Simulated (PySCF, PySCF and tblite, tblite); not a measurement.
# C₃H₈N₂Si₂: a path driven as a shift of bonds, and NMR exchange, part 2 of 2

PySCF and tblite. Atoms count from 0. The steps go on from the part before.

## 10. Shieldings, saddle of leg 1: PBE0/pcSseg-1

What the job is given:

```
{"job": {"kind": "nmr", "xc": "PBE0", "basis": "pcSseg-1", "pop": false}, "charge": 0, "multiplicity": 1}
Si    -2.324180     0.631076    -0.624211
C     -0.780020    -0.196960     0.041459
C     -0.622143    -1.048459     1.143191
C      0.726809    -1.355330     1.197784
N      1.330252    -0.777554     0.165135
Si     2.123141     0.691486    -0.586588
N      0.413086    -0.073795    -0.535624
H     -3.186065    -0.384506    -1.236557
H     -3.029112     1.249973     0.503293
H     -1.929887     1.638305    -1.606327
H     -1.394195    -1.388651     1.804255
H      1.269910    -1.964245     1.893941
H      2.505851     0.131685    -1.867949
H      3.265538     0.771234     0.344050
H      1.631014     2.075740    -0.635854
```

Output:

```text
coarse grid: 13592 points
cycle   1  E = -806.9515581762  dE =  1.177e+00  |g| = 2.850e-01  |ddm| = 3.694e+00
cycle   2  E = -806.9509056512  dE =  6.525e-04  |g| = 2.892e-01  |ddm| = 5.214e-01
cycle   3  E = -806.9682831854  dE = -1.738e-02  |g| = 1.129e-01  |ddm| = 3.183e-01
cycle   4  E = -806.9711463106  dE = -2.863e-03  |g| = 3.351e-02  |ddm| = 1.215e-01
cycle   5  E = -806.9713892222  dE = -2.429e-04  |g| = 7.369e-03  |ddm| = 3.238e-02
cycle   6  E = -806.9713999432  dE = -1.072e-05  |g| = 2.041e-03  |ddm| = 7.584e-03
cycle   7  E = -806.9714008736  dE = -9.305e-07  |g| = 4.929e-04  |ddm| = 2.005e-03
final grid: 122440 points
cycle   8  E = -807.0080114852  dE = -2.275e-05  |g| = 5.975e-03  |ddm| = 2.786e-02
cycle   9  E = -807.0080059039  dE =  5.581e-06  |g| = 7.774e-03  |ddm| = 1.315e-02
cycle  10  E = -807.0080197684  dE = -1.386e-05  |g| = 1.480e-03  |ddm| = 7.704e-03
cycle  11  E = -807.0080202554  dE = -4.871e-07  |g| = 3.514e-04  |ddm| = 1.448e-03
cycle  12  E = -807.0080202830  dE = -2.756e-08  |g| = 5.079e-05  |ddm| = 3.226e-04
cycle  13  E = -807.0080202834  dE = -4.052e-10  |g| = 2.452e-05  |ddm| = 5.862e-05
converged SCF energy = -807.0080202834

GIAO shielding tensors (ppm)
atom      isotropic    diamagn.    paramagn.     s11        s22        s33       span
  0 Si     433.047     880.785    -447.738    409.728    429.520    459.893     50.165
  1 C       41.183     254.508    -213.324    -30.035      7.620    145.965    176.000
  2 C       57.104     258.465    -201.361    -28.263     50.001    149.576    177.839
  3 C       44.676     252.130    -207.454    -35.595     31.152    138.472    174.067
  4 N      -15.924     331.203    -347.127   -131.934    -97.984    182.145    314.080
  5 Si     457.504     877.466    -419.962    397.204    435.896    539.413    142.209
  6 N      -39.845     327.680    -367.525   -176.589   -113.113    170.169    346.758
  7 H       27.083      28.431      -1.348     23.946     25.026     32.276      8.330
  8 H       27.145      28.864      -1.719     23.582     25.736     32.118      8.535
  9 H       27.085      29.203      -2.118     22.966     26.588     31.702      8.736
 10 H       24.567      32.528      -7.962     21.963     24.620     27.117      5.154
 11 H       23.780      30.654      -6.874     21.141     24.735     25.465      4.324
 12 H       26.094      29.312      -3.218     23.100     24.181     31.002      7.902
 13 H       26.454      28.262      -1.807     21.525     25.796     32.041     10.515
 14 H       26.504      29.513      -3.008     21.081     26.774     31.658     10.577
```

Wall time 21 s (1 thread of Arm Neoverse V1, shared host); peak memory 0.82 GiB.

This run: HOMO -7.83 eV, LUMO -0.50 eV; dipole 2.12 D.

## 11. Shieldings, end: PBE0/pcSseg-1

What the job is given:

```
{"job": {"kind": "nmr", "xc": "PBE0", "basis": "pcSseg-1", "pop": false}, "charge": 0, "multiplicity": 1}
Si    -1.844070     0.642943    -0.621840
C     -0.553251    -0.309439     0.334583
C     -0.711630    -1.383943     1.186788
C      0.580848    -1.697043     1.632229
N      1.463591    -0.883627     1.099870
Si     1.725614     1.143994    -0.579859
N      0.782683    -0.035563     0.311193
H     -3.115421    -0.066563    -0.477737
H     -1.964312     1.999728    -0.077875
H     -1.456597     0.713668    -2.034282
H     -1.628761    -1.871541     1.449601
H      0.890833    -2.469573     2.309045
H      1.725100     0.751194    -1.991190
H      3.041430     1.075664     0.033708
H      1.057817     2.435840    -0.410029
```

Output:

```text
coarse grid: 13592 points
cycle   1  E = -806.9758257812  dE =  1.008e+00  |g| = 3.360e-01  |ddm| = 3.654e+00
cycle   2  E = -806.9612464707  dE =  1.458e-02  |g| = 4.223e-01  |ddm| = 7.757e-01
cycle   3  E = -807.0027647174  dE = -4.152e-02  |g| = 1.038e-01  |ddm| = 4.497e-01
cycle   4  E = -807.0048588135  dE = -2.094e-03  |g| = 4.168e-02  |ddm| = 1.146e-01
cycle   5  E = -807.0052598685  dE = -4.011e-04  |g| = 6.089e-03  |ddm| = 4.173e-02
cycle   6  E = -807.0052653674  dE = -5.499e-06  |g| = 3.021e-03  |ddm| = 7.015e-03
final grid: 122440 points
cycle   7  E = -807.0418926898  dE = -1.531e-05  |g| = 8.677e-03  |ddm| = 2.879e-02
cycle   8  E = -807.0418582879  dE =  3.440e-05  |g| = 1.522e-02  |ddm| = 1.927e-02
cycle   9  E = -807.0419091574  dE = -5.087e-05  |g| = 1.811e-03  |ddm| = 1.242e-02
cycle  10  E = -807.0419099817  dE = -8.242e-07  |g| = 2.978e-04  |ddm| = 1.899e-03
cycle  11  E = -807.0419100012  dE = -1.955e-08  |g| = 6.991e-05  |ddm| = 3.139e-04
cycle  12  E = -807.0419100021  dE = -8.768e-10  |g| = 3.215e-05  |ddm| = 7.966e-05
cycle  13  E = -807.0419100023  dE = -2.087e-10  |g| = 1.019e-05  |ddm| = 2.997e-05
converged SCF energy = -807.0419100023

GIAO shielding tensors (ppm)
atom      isotropic    diamagn.    paramagn.     s11        s22        s33       span
  0 Si     437.877     881.654    -443.778    412.850    437.129    463.652     50.802
  1 C       47.181     254.993    -207.812    -30.832     21.065    151.309    182.141
  2 C       60.512     259.420    -198.908    -27.625     63.986    145.174    172.798
  3 C       40.269     252.532    -212.262    -52.455     41.116    132.147    184.602
  4 N     -115.540     321.791    -437.331   -367.759   -126.579    147.717    515.476
  5 Si     396.040     881.239    -485.200    351.538    390.083    446.498     94.960
  6 N       33.363     330.115    -296.752    -84.173     40.430    143.832    228.005
  7 H       27.142      29.350      -2.207     22.884     26.192     32.351      9.467
  8 H       27.033      29.707      -2.674     23.581     25.523     31.996      8.416
  9 H       27.041      30.022      -2.981     23.193     26.309     31.622      8.429
 10 H       24.812      32.852      -8.040     22.491     24.371     27.573      5.082
 11 H       23.844      30.015      -6.171     21.658     24.237     25.638      3.981
 12 H       26.477      30.083      -3.605     23.075     25.036     31.322      8.247
 13 H       26.148      29.216      -3.068     21.802     25.659     30.983      9.181
 14 H       26.397      30.337      -3.939     22.404     26.241     30.547      8.143
```

Wall time 22 s (1 thread of Arm Neoverse V1, shared host); peak memory 0.82 GiB.

This run: HOMO -7.28 eV, LUMO -0.31 eV; dipole 1.46 D.

## 12. The path in numbers

What the job is given:

```
{"job": {"smiles": "[SiH3]c1ccn([SiH3])n1", "charge": 0, "mult": 1, "motion": "shift", "what": "1,2-shift in an azole", "atoms": [5, 4, 6], "drives": [{"terms": [["d", [5, 4], 1], ["d", [5, 6], -1]], "neg": true, "n": 14}], "study": "path", "level": {"kind": "nmr", "xc": "PBE0", "basis": "pcSseg-1"}, "fields": [200, 600, 800], "first": 4, "seed": 794, "refine": {"xc": "PBE0", "basis": "def2-SVP"}, "kind": "path"}, "charge": 0, "multiplicity": 1}
Si    -2.745867     0.441709    -0.408931
C     -1.026154    -0.038756     0.152706
C     -0.640644    -0.980951     1.138431
C      0.723787    -0.942367     1.151024
N      1.119725    -0.030416     0.226697
Si     2.701491     0.525632    -0.285951
N      0.048906     0.513518    -0.374962
H     -3.428663    -0.758738    -0.907608
H     -3.490768     0.954323     0.747828
H     -2.653797     1.455533    -1.454490
H     -1.290740    -1.586199     1.736994
H      1.446395    -1.479318     1.732501
H      2.830463     0.211917    -1.705368
H      3.638493    -0.236538     0.540269
H      2.762959     1.958640    -0.017339
```

Output:

```text
stationary points (kcal/mol above the start)
  n  kind          group   xTB      DFT    lowest mode
  0  minimum      Cs       0.00     0.00      -5.0
  1  saddle       C1       8.27    21.43    -109.3
  2  minimum      C1      -1.47    -0.18      44.8

GFN2-xTB energies: T/K, barrier G, reaction G (kcal/mol), k forward, k back (1/s)
 150.00     9.11    -0.84      0.337     0.0101
 200.00     9.33    -0.70        526       45.1
 250.00     9.58    -0.57    4.4e+04   7.01e+03
 298.15     9.83    -0.44   7.73e+05   1.83e+05
 350.00    10.11    -0.31   7.07e+06   2.26e+06
 400.00    10.40    -0.19   3.49e+07   1.37e+07
 500.00    10.98     0.05    3.3e+08   1.73e+08

PBE0/pcSseg-1 + D3(BJ) energies: T/K, barrier G, reaction G (kcal/mol), k forward, k back (1/s)
 150.00    22.27     0.46   2.23e-20   5.21e-20
 200.00    22.50     0.60   2.17e-12   4.87e-12
 250.00    22.74     0.73   1.37e-07   2.97e-07
 298.15    22.99     0.85   0.000174   0.000367
 350.00    23.28     0.99     0.0426     0.0879
 400.00    23.56     1.11       2.24       4.51
 500.00    24.15     1.35        581   1.13e+03
```

Barriers by level (kcal/mol; entropies in cal/(mol K)). Zero-point and thermal terms come from xTB in every row. ΔG‡ leaves symmetry out; the rate counts equivalent paths (a factor of 2); effective ΔG‡, where given, is the barrier that would give that rate by Eyring's equation alone:

```
                 level    ΔE‡  with zero-point    ΔH‡   ΔS‡  ΔG‡ (298 K)  ΔE of reaction  k at 298 K (1/s)  effective ΔG‡
              GFN2-xTB   8.27             8.60   7.87  -6.6         9.83           -1.47           7.7e+05           9.42
PBE0/pcSseg-1 + D3(BJ)  21.43            21.76  21.04  -6.6        22.99           -0.18           0.00017          22.58
```

Sites that the driver pairs across this motion, and where their lines would merge (no couplings; faster rotations or exchange between molecules can average them sooner):

```
nucleus                            sites: shielding (ppm)  proton frequency (MHz)  spread (Hz)  coalescence (K)  lines at 298 K
    15N                        N4: 37.0; N4 (end): -115.5                     800        12370              581               –
    15N                        N6: -108.1; N6 (end): 33.4                     800        11472              579               –
    13C                          C1: 34.2; C1 (end): 47.2                     800         2605              537               –
    13C                          C2: 67.1; C2 (end): 60.5                     800         1330              520               –
    13C                          C3: 46.0; C3 (end): 40.3                     800         1157              517               –
   29Si                      Si0: 431.4; Si0 (end): 437.9                     800         1037              514               –
   29Si                      Si5: 401.0; Si5 (end): 396.0                     800          784              508               –
     1H  H12, H13, H14: 26.58; H12, H13, H14 (end): 26.34                     800          189              476               –
```

Rows that set an atom against itself at the end compare its shielding in the two forms.

## 13. What came out

The summary covers parts 1 to 2.

```
                               quantity                               value
       barrier (PBE0/pcSseg-1 + D3(BJ))  ΔE‡ 21.4, ΔG‡(298 K) 23.0 kcal/mol
                     barrier (GFN2-xTB)                    ΔE‡ 8.3 kcal/mol
                          rate at 298 K                         0.00017 s⁻¹
                        end of the path        -0.2 kcal/mol from the start
stages that failed or stayed incomplete                                   1
```

What this shows: The barrier is 21.4 kcal/mol at the DFT level (xTB: 8.3); with thermal terms and the count of paths the DFT value gives a rate of 0.00017 s⁻¹ at 298 K. An error of 1.4 kcal/mol changes that rate tenfold. The DFT refinement failed, so xTB geometries stand.
